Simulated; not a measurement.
# The first electron to leave Cf

The task here is to estimate one member of a computed series from the others.

Method: scalar-relativistic Kohn-Sham, PBE, spin-polarised, spherical densities, finite nucleus; open shells are filled with parallel spins first. Code: a radial shooting solver on a logarithmic mesh, Libxc functionals.

5 further runs of the same task are left out: 1 that didn't finish, 4 set aside as unsound or not needed.

## The atom as given

| Quantity | Value |
| --- | --- |
| element | californium (Z = 98) |
| charge | 0 |
| electrons | 98 |
| configuration | [Rn] 5f10 7s2 |
| nuclear rms radius | 5.8435 fm |

The outer shells:

Cf
```
[Rn] core
5f [↑↓][↑↓][↑↓][↑ ][↑ ][↑ ][↑ ]
7s [↑↓]
```

Set-up of the first run:

Input:

```text
Z 98
configuration [Rn] 5f10 7s2
relativity scalar-relativistic
functional pbe,pbe
spin polarised
nucleus finite rms 5.8435 fm
c 137.035999084
```

Among the steps run: The parent, Cf.

One of the session's tables, all rows but one given; the rest of the session is left out.

It belongs to the step «The parent, Cf». Radial moments (bohr):

```
  level    <r>  outermost maximum (interpolated)  90 % within  nodes
  6s up  1.300                              1.19         1.85      5
6s down  1.308                              1.19         1.86      5
  6p up  1.650                              1.44         2.40      4
6p down  1.673                              1.45         2.44      4
  5f up      ?                                 ?            ?      ?
  7s up  3.907                              3.26         5.81      6
7s down  3.996                              3.34         5.94      6
5f down  1.230                             0.871         2.03      1
```

Estimate the missing values for 5f up.

**Answer.** <r>: 1.187; outermost maximum (interpolated): 0.871; 90 % within: 1.92; nodes: 1. In the column «<r>» it is the lowest.

Limits of these values: Open shells are spherical and high-spin; term and fine-structure splittings are not resolved.

Run times: 7 timed runs behind this needed 0.46 to 5.5 s of wall time each (median 0.49 s), on one thread (processor not recorded).
